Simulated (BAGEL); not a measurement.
# [CrClO3]− ([CrO3Cl]-): levels of theory compared

Wanted: a comparison of 6 runs (HF/STO-3G, HF/3-21G, HF/6-31G*, B3LYP/6-31G*, PBE0/6-31G*, RI-MP2/6-31G*) of [CrClO3]− ([CrO3Cl]-). 

Program for the calculation: BAGEL 1.2.2.

10 further runs of the same task are left out: 10 that didn't finish.

### 1 Starting point

[CrClO3]−: 5 atoms, total charge -1, spin state singlet. As SMILES, `[O]=[Cr-](=[O])(=[O])[Cl]`. Geometry: a GFN2-xTB relaxation, a rough one for these elements and not checked as a minimum.

Bond lengths: Cr1–O2 1.570 Å, Cr1–O3 1.570 Å, Cr1–O4 1.570 Å, Cr1–Cl5 2.114 Å. Angles: O2–Cr1–O3 114.2°, O2–Cr1–O4 114.2°, O2–Cr1–Cl5 104.2°, O3–Cr1–O4 114.2°, O3–Cr1–Cl5 104.2°, O4–Cr1–Cl5 104.2°.

### 2 The energy at HF/STO-3G (density fitting with qzvpp-jkfit) (run 1)

hf.json

```json
{ "bagel" : [

{
  "title" : "molecule",
  "basis" : "sto-3g",
  "df_basis" : "qzvpp-jkfit",
  "angstrom" : true,
  "geometry" : [
    { "atom" : "Cr", "xyz" : [       0.090460,       0.155960,       0.065200 ] },
    { "atom" : "O", "xyz" : [       0.029560,       0.014200,       1.627630 ] },
    { "atom" : "O", "xyz" : [       1.536530,       0.040300,      -0.535430 ] },
    { "atom" : "O", "xyz" : [      -0.749220,       1.353710,      -0.505290 ] },
    { "atom" : "Cl", "xyz" : [      -0.907330,      -1.564160,      -0.652090 ] }
  ]
},

{ "title" : "hf", "charge" : -1 },

{ "title" : "print", "file" : "orbitals.molden", "orbitals" : true }

]}
```

Run with:

```bash
BAGEL_NUM_THREADS=1 BAGEL hf.json > hf.out
```

The program printed:

```text
* using 1 threads per process

  ===============================================================
  ===============================================================

  *** Geometry ***

  { "atom" : "Cr", "xyz" : [      0.170945,      0.294722,      0.123210 ] },
  { "atom" : "O", "xyz" : [      0.055860,      0.026834,      3.075775 ] },
  { "atom" : "O", "xyz" : [      2.903621,      0.076156,     -1.011816 ] },
  { "atom" : "O", "xyz" : [     -1.415821,      2.558141,     -0.954860 ] },
  { "atom" : "Cl", "xyz" : [     -1.714605,     -2.955834,     -1.232272 ] },

  Number of auxiliary basis functions:      623

  Since a DF basis is specified, we compute 2- and 3-index integrals:
    o Being stored without compression. Storage requirement is 0.009 GB

  Number of basis functions:       42
  Number of electrons      :       65

    * METHOD: MOLECULE                             0.30

  *** RHF ***

  === Nuclear Repulsion ===
   408.5902431747

      * DIIS with orbital gradients will be used.

  === RHF iteration (sto-3g) ===
      0      -1706.87813988          0.06371045           0.06
      1      -1697.24247087          0.16097024           0.06
      2      -1708.39541577          0.02077880           0.06
      3      -1708.44324654          0.01573506           0.06
      4      -1708.47872973          0.00986032           0.06
      5      -1708.49955303          0.00186179           0.06
      6      -1708.50024920          0.00052148           0.06
      7      -1708.50031122          0.00014346           0.06
      8      -1708.50032666          0.00006268           0.06
      9      -1708.50033295          0.00002329           0.06
     10      -1708.50033375          0.00001401           0.06
     11      -1708.50033423          0.00000589           0.06
     12      -1708.50033432          0.00000226           0.06
     13      -1708.50033433          0.00000190           0.06
     14      -1708.50033433          0.00000065           0.06
     15      -1708.50033433          0.00000038           0.06
     16      -1708.50033433          0.00000017           0.06
     17      -1708.50033433          0.00000012           0.06
     18      -1708.50033433          0.00000008           0.06
     19      -1708.50033433          0.00000005           0.06
     20      -1708.50033433          0.00000005           0.06
     21      -1708.50033433          0.00000002           0.06
     22      -1708.50033433          0.00000002           0.06
     23      -1708.50033433          0.00000001           0.06
    * SCF iteration converged.

    * Permanent dipole moment:
           (   -0.037056,    -0.064018,    -0.027338) a.u.

    * METHOD: HF                                   1.67

    * METHOD: PRINT                                0.00

  ===============================================================
```

Run time: 2.1 s. Hardware: 1 thread of Arm Neoverse V2, shared host; peak memory 0.092 GiB.

### 3 The energy at HF/3-21G (density fitting with qzvpp-jkfit) (run 2)

hf.json

```json
{ "bagel": [

{
  "title": "molecule",
  "basis": "3-21g.json",
  "df_basis": "qzvpp-jkfit",
  "angstrom": true,
  "geometry": [
    { "atom": "Cr", "xyz": [    0.090460,    0.155960,    0.065200 ] },
    { "atom": "O", "xyz": [    0.029560,    0.014200,    1.627630 ] },
    { "atom": "O", "xyz": [    1.536530,    0.040300,   -0.535430 ] },
    { "atom": "O", "xyz": [   -0.749220,    1.353710,   -0.505290 ] },
    { "atom": "Cl", "xyz": [   -0.907330,   -1.564160,   -0.652090 ] }
  ]
},
{ "title": "hf", "charge": -1 },
{ "title": "print", "file": "orbitals.molden", "orbitals": true }

]}
```

The basis set 3-21G is read from a file made from the Basis Set Exchange's data (not shown).

Run with:

```bash
BAGEL_NUM_THREADS=1 BAGEL hf.json > hf.out
```

The program printed:

```text
* using 1 threads per process

  ===============================================================
  ===============================================================

  *** Geometry ***

  { "atom" : "Cr", "xyz" : [      0.170945,      0.294722,      0.123210 ] },
  { "atom" : "O", "xyz" : [      0.055860,      0.026834,      3.075775 ] },
  { "atom" : "O", "xyz" : [      2.903621,      0.076156,     -1.011816 ] },
  { "atom" : "O", "xyz" : [     -1.415821,      2.558141,     -0.954860 ] },
  { "atom" : "Cl", "xyz" : [     -1.714605,     -2.955834,     -1.232272 ] },

  Number of auxiliary basis functions:      623

  Since a DF basis is specified, we compute 2- and 3-index integrals:
    o Being stored without compression. Storage requirement is 0.022 GB

  Number of basis functions:       67
  Number of electrons      :       65

    * METHOD: MOLECULE                             0.30

  *** RHF ***

  === Nuclear Repulsion ===
   408.5902431747

      * DIIS with orbital gradients will be used.

  === RHF iteration (3-21g.json) ===
      0      -1717.40023111          0.06266767           0.11
      1      -1708.35982032          0.20413543           0.11
      2      -1718.59507549          0.02492580           0.11
      3      -1718.68801542          0.01368817           0.11
      4      -1718.70926470          0.00914673           0.10
      5      -1718.72692109          0.00096553           0.11
      6      -1718.72728609          0.00027482           0.11
      7      -1718.72736580          0.00021977           0.11
      8      -1718.72745306          0.00015044           0.10
      9      -1718.72750519          0.00008551           0.11
[... 20 lines of this table left out ...]
     30      -1718.72755143          0.00000003           0.11
     31      -1718.72755143          0.00000002           0.11
     32      -1718.72755143          0.00000001           0.11
     33      -1718.72755143          0.00000001           0.11
    * SCF iteration converged.

    * Permanent dipole moment:
           (   -0.059928,    -0.103479,    -0.043724) a.u.

    * METHOD: HF                                   3.87

    * METHOD: PRINT                                0.01

  ===============================================================
```

It took 4.5 s on 1 thread of Arm Neoverse V2, shared host; peak memory 0.13 GiB.

Runs 3 to 5 aren't shown in full; the table further down has their settings and results.

### 4 A single-point energy at RI-MP2/6-31G(d) (density fitting with qzvpp-jkfit, spherical functions) (run 6)

mp2.json

```json
{ "bagel" : [

{
  "title" : "molecule",
  "basis" : "6-31gs.json",
  "df_basis" : "qzvpp-jkfit",
  "angstrom" : true,
  "geometry" : [
    { "atom" : "Cr", "xyz" : [    0.090460,    0.155960,    0.065200 ] },
    { "atom" : "O", "xyz" : [    0.029560,    0.014200,    1.627630 ] },
    { "atom" : "O", "xyz" : [    1.536530,    0.040300,   -0.535430 ] },
    { "atom" : "O", "xyz" : [   -0.749220,    1.353710,   -0.505290 ] },
    { "atom" : "Cl", "xyz" : [   -0.907330,   -1.564160,   -0.652090 ] }
  ]
},
{
  "title" : "hf",
  "charge" : -1
},
{
  "title" : "mp2",
  "charge" : -1,
  "ncore" : 13
}

]}
```

The basis set 6-31G* is read from a file made from the Basis Set Exchange's data (not shown).

Run with:

```bash
BAGEL_NUM_THREADS=1 BAGEL mp2.json > mp2.out
```

The program printed:

```text
* using 1 threads per process

  ===============================================================
  ===============================================================

  *** Geometry ***

  { "atom" : "Cr", "xyz" : [      0.170945,      0.294722,      0.123210 ] },
  { "atom" : "O", "xyz" : [      0.055860,      0.026834,      3.075775 ] },
  { "atom" : "O", "xyz" : [      2.903621,      0.076156,     -1.011816 ] },
  { "atom" : "O", "xyz" : [     -1.415821,      2.558141,     -0.954860 ] },
  { "atom" : "Cl", "xyz" : [     -1.714605,     -2.955834,     -1.232272 ] },

  Number of auxiliary basis functions:      623

  Since a DF basis is specified, we compute 2- and 3-index integrals:
    o Being stored without compression. Storage requirement is 0.044 GB

  Number of basis functions:       94
  Number of electrons      :       65

    * METHOD: MOLECULE                             0.45

  *** RHF ***

  === Nuclear Repulsion ===
   408.5902431747

      * DIIS with orbital gradients will be used.

  === RHF iteration (6-31gs.json) ===
      0      -1725.90056350          0.04480248           0.17
      1      -1716.96169331          0.14890734           0.17
      2      -1727.05401515          0.01102157           0.17
      3      -1727.10944976          0.00476878           0.17
      4      -1727.11768331          0.00229652           0.17
      5      -1727.12041341          0.00042399           0.17
[... 24 lines of this table left out ...]
     30      -1727.12090879          0.00000001           0.17
     31      -1727.12090879          0.00000001           0.17
    * SCF iteration converged.

    * Permanent dipole moment:
           (    0.108341,     0.186567,     0.077320) a.u.

    * METHOD: HF                                   5.71

  *** RHF ***

  === Nuclear Repulsion ===
   408.5902431747

      * DIIS with orbital gradients will be used.

  === RHF iteration (6-31gs.json) ===
      0      -1727.12090879          0.00000001           0.17
      1      -1727.12090879          0.00000002           0.17
      2      -1727.12090879          0.00000001           0.17
    * SCF iteration converged.

    * Permanent dipole moment:
           (    0.108341,     0.186568,     0.077320) a.u.

  === DF-MP2 calculation ===

    * freezing 13 orbitals
    * 3-index integral transformation done
    * assembly done

      MP2 correlation energy:   -1.4349420926      0.11

      MP2 total energy:       -1728.5558508795

    * METHOD: MP2                                  0.81

  ===============================================================
```

Run time: 7.2 s. Hardware: 1 thread of Arm Neoverse V2, shared host; peak memory 0.18 GiB.

### 5 Overview of the runs

| run | level | frozen core orbitals | energy (Eh) | HOMO energy (eV) | LUMO energy (eV) | HOMO–LUMO gap (eV) | wall time |
| --- | --- | --- | --- | --- | --- | --- | --- |
| 1 | HF/STO-3G (density fitting with qzvpp-jkfit) | – | -1708.500334 | -1.81 | 12.91 | 14.72 | 2.1 s |
| 2 | HF/3-21G (density fitting with qzvpp-jkfit) | – | -1718.727551 | -6.95 | 5.99 | 12.94 | 4.5 s |
| 3 | HF/6-31G* (density fitting with qzvpp-jkfit, spherical functions) | – | -1727.120909 | -7.05 | 6.25 | 13.30 | 6.3 s |
| 4 | B3LYP/6-31G* (density fitting with qzvpp-jkfit, spherical functions) | – | -1730.433411 | -2.69 | 2.53 | 5.22 | 29 s |
| 5 | PBE0/6-31G* (density fitting with qzvpp-jkfit, spherical functions) | – | -1729.784554 | -3.04 | 2.70 | 5.75 | 20 s |
| 6 | RI-MP2/6-31G* (density fitting with qzvpp-jkfit, spherical functions) | 13 | -1728.555851 | – | – | – | 7.2 s |

### 6 Summary of results

| quantity | value |
| --- | --- |
| run 6: total energy | -1728.55585 Eh |
| run 6: correlation energy (13 core orbitals frozen) | -1434.9 mEh |

In words: Over runs 1, 2, 3, 4, 5 the HOMO–LUMO gap runs from 5.22 eV (B3LYP/6-31G*) to 14.72 eV (HF/STO-3G). The two ends differ in method and basis. The empty levels of an anion lie above zero and hang on the basis. Totals of different functionals can't be ranked against each other. In run 1 the basis is minimal, so the values are rough. All runs together took 69 s, the longest 29 s.
